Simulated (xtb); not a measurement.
# doublet CH3AlBrNO+ at GFN-FF

Aim: the solvation energy at fixed shape (ALPB, dioxane) of doublet CH3AlBrNO+ at GFN-FF, from 2 runs. 

The results are computed with xtb 6.7.1 later snapshot.

5 further runs of the same task are left out: 5 set aside as unsound or not needed.

### Step 1. The system as given

CH3AlBrNO+ has 8 atoms, charge +1, and is taken as a doublet. As SMILES of the parent species, `[NH2][Al]([Br])[CH]=O`. The shape was relaxed beforehand at GFN2-xTB. This is one conformer, not always the lowest.

Bond lengths: N1–Al2 1.765 Å, Al2–Br3 2.259 Å, Al2–C4 2.023 Å, C4–O5 1.213 Å, N1–H6 1.013 Å, N1–H7 1.013 Å, C4–H8 1.116 Å. Angles: N1–Al2–Br3 124.3°, N1–Al2–C4 115.5°, Br3–Al2–C4 120.2°, Al2–C4–O5 108.0°, Al2–N1–H6 128.8°, Al2–N1–H7 122.7°, Al2–C4–H8 133.7°, O5–C4–H8 118.3°, H6–N1–H7 108.5°.

### Step 2. Energy and forces at GFN-FF

The input, in.coord:

```
$coord angs
    -0.4126920     0.6867820     1.3529270  N
     0.5592140    -0.3028980     0.2616160  Al
     2.4335080    -1.4064550     0.8724690  Br
    -0.1104200    -0.4113940    -1.6441080  C
    -1.1180050     0.2597380    -1.7270800  O
    -0.2651600     0.8780260     2.3362910  H
    -1.2489150     1.1724560     1.0526210  H
     0.2545700    -0.9333560    -2.5605360  H
$end
```

Started as:

```
xtb --norestart --chrg 1 -u 1 --gfnff --grad -- in.coord > out.txt 2> xtb.err
```

Standard output (excerpt; [...] marks lines left out):

```text
* xtb version 6.7.1
[...]
         ::                     SUMMARY                     ::
         :::::::::::::::::::::::::::::::::::::::::::::::::::::
         :: total energy               0.388657745808 Eh    ::
         :: gradient norm              0.087158070845 Eh/a0 ::
         ::.................................................::
         :: bond energy               -0.985630463445 Eh    ::
         :: angle energy               0.002840237263 Eh    ::
         :: torsion energy             0.001649010955 Eh    ::
         :: repulsion energy           0.059660504290 Eh    ::
         :: electrostat energy         1.313771364644 Eh    ::
         :: dispersion energy         -0.003284535337 Eh    ::
         :: HB energy                 -0.000000673426 Eh    ::
         :: XB energy                  0.000000000000 Eh    ::
         :: bonded atm energy         -0.000347699135 Eh    ::
         :: external energy            0.000000000000 Eh    ::
         :: add. restraining           0.000000000000 Eh    ::
         :: total charge               1.000000000000 e     ::
[...]
molecular dipole:
                 x           y           z       tot (Debye)
 q only:        1.927      -0.965       1.188       6.256
           -------------------------------------------------
          | TOTAL ENERGY                0.388657745808 Eh   |
          | GRADIENT NORM               0.087158070845 Eh/α |
           -------------------------------------------------
[...]
```

Standard error:

```text
normal termination of xtb
```

It took 0.014 s on 1 thread of Arm Neoverse V2, shared host.

### Step 3. Energy and forces at GFN-FF (ALPB dioxane)

The input, input.inp:

```
$chrg 1
$spin 1
$end
```

The input, coord:

```
$coord angs
    -0.4126920     0.6867820     1.3529270  N
     0.5592140    -0.3028980     0.2616160  Al
     2.4335080    -1.4064550     0.8724690  Br
    -0.1104200    -0.4113940    -1.6441080  C
    -1.1180050     0.2597380    -1.7270800  O
    -0.2651600     0.8780260     2.3362910  H
    -1.2489150     1.1724560     1.0526210  H
     0.2545700    -0.9333560    -2.5605360  H
$end
```

Started as:

```
xtb coord --input input.inp --norestart --alpb dioxane --gfnff --grad | tee xtb.out
```

Standard output (excerpt; [...] marks lines left out):

```text
* xtb version 6.7.1
[...]
      * Solvation model:               ALPB
        Solvent                        dioxane
[...]
        Solvent mass                       8.8110E+01 g/mol
[...]
         ::                     SUMMARY                     ::
         :::::::::::::::::::::::::::::::::::::::::::::::::::::
         :: total energy               0.318639782299 Eh    ::
         :: total w/o Gsolv            0.391540060533 Eh    ::
         :: w/o Gsasa/hb/shift         0.334719124780 Eh    ::
         :: gradient norm              0.088709570806 Eh/a0 ::
         ::.................................................::
         :: bond energy               -0.985630463445 Eh    ::
         :: angle energy               0.002840237263 Eh    ::
         :: torsion energy             0.001649010955 Eh    ::
         :: repulsion energy           0.059660504290 Eh    ::
         :: electrostat energy         1.316653679369 Eh    ::
         :: dispersion energy         -0.003284535337 Eh    ::
         :: HB energy                 -0.000000673426 Eh    ::
         :: XB energy                  0.000000000000 Eh    ::
         :: bonded atm energy         -0.000347699135 Eh    ::
         :: external energy            0.000000000000 Eh    ::
[...]
molecular dipole:
                 x           y           z       tot (Debye)
 q only:        1.910      -0.888       1.408       6.441
           -------------------------------------------------
          | TOTAL ENERGY                0.318639782299 Eh   |
          | GRADIENT NORM               0.088709570806 Eh/α |
           -------------------------------------------------
[...]
```

Standard error:

```text
normal termination of xtb
```

It took 0.014 s on 1 thread of Arm Neoverse V2, shared host.

### Step 4. Results

Level: GFN-FF.

| quantity | value |
| --- | --- |
| gas phase: steric energy (arbitrary zero) | 0.38866 Eh |
| gas phase: dispersion energy | -8.62 kJ/mol |
| gas phase: largest force on an atom | 2.861 eV/Å |
| ALPB, dioxane: steric energy (arbitrary zero) | 0.31864 Eh |
| ALPB, dioxane: dispersion energy | -8.62 kJ/mol |
| ALPB, dioxane: solvent term in the energy | -191.4 kJ/mol |
| ALPB, dioxane: largest force on an atom | 3.059 eV/Å |
| energy change from gas to solvent at fixed shape | -1.905 eV |

The solvent model (ALPB, dioxane) lowers the energy by 1.91 eV (−184 kJ/mol) at the same shape.
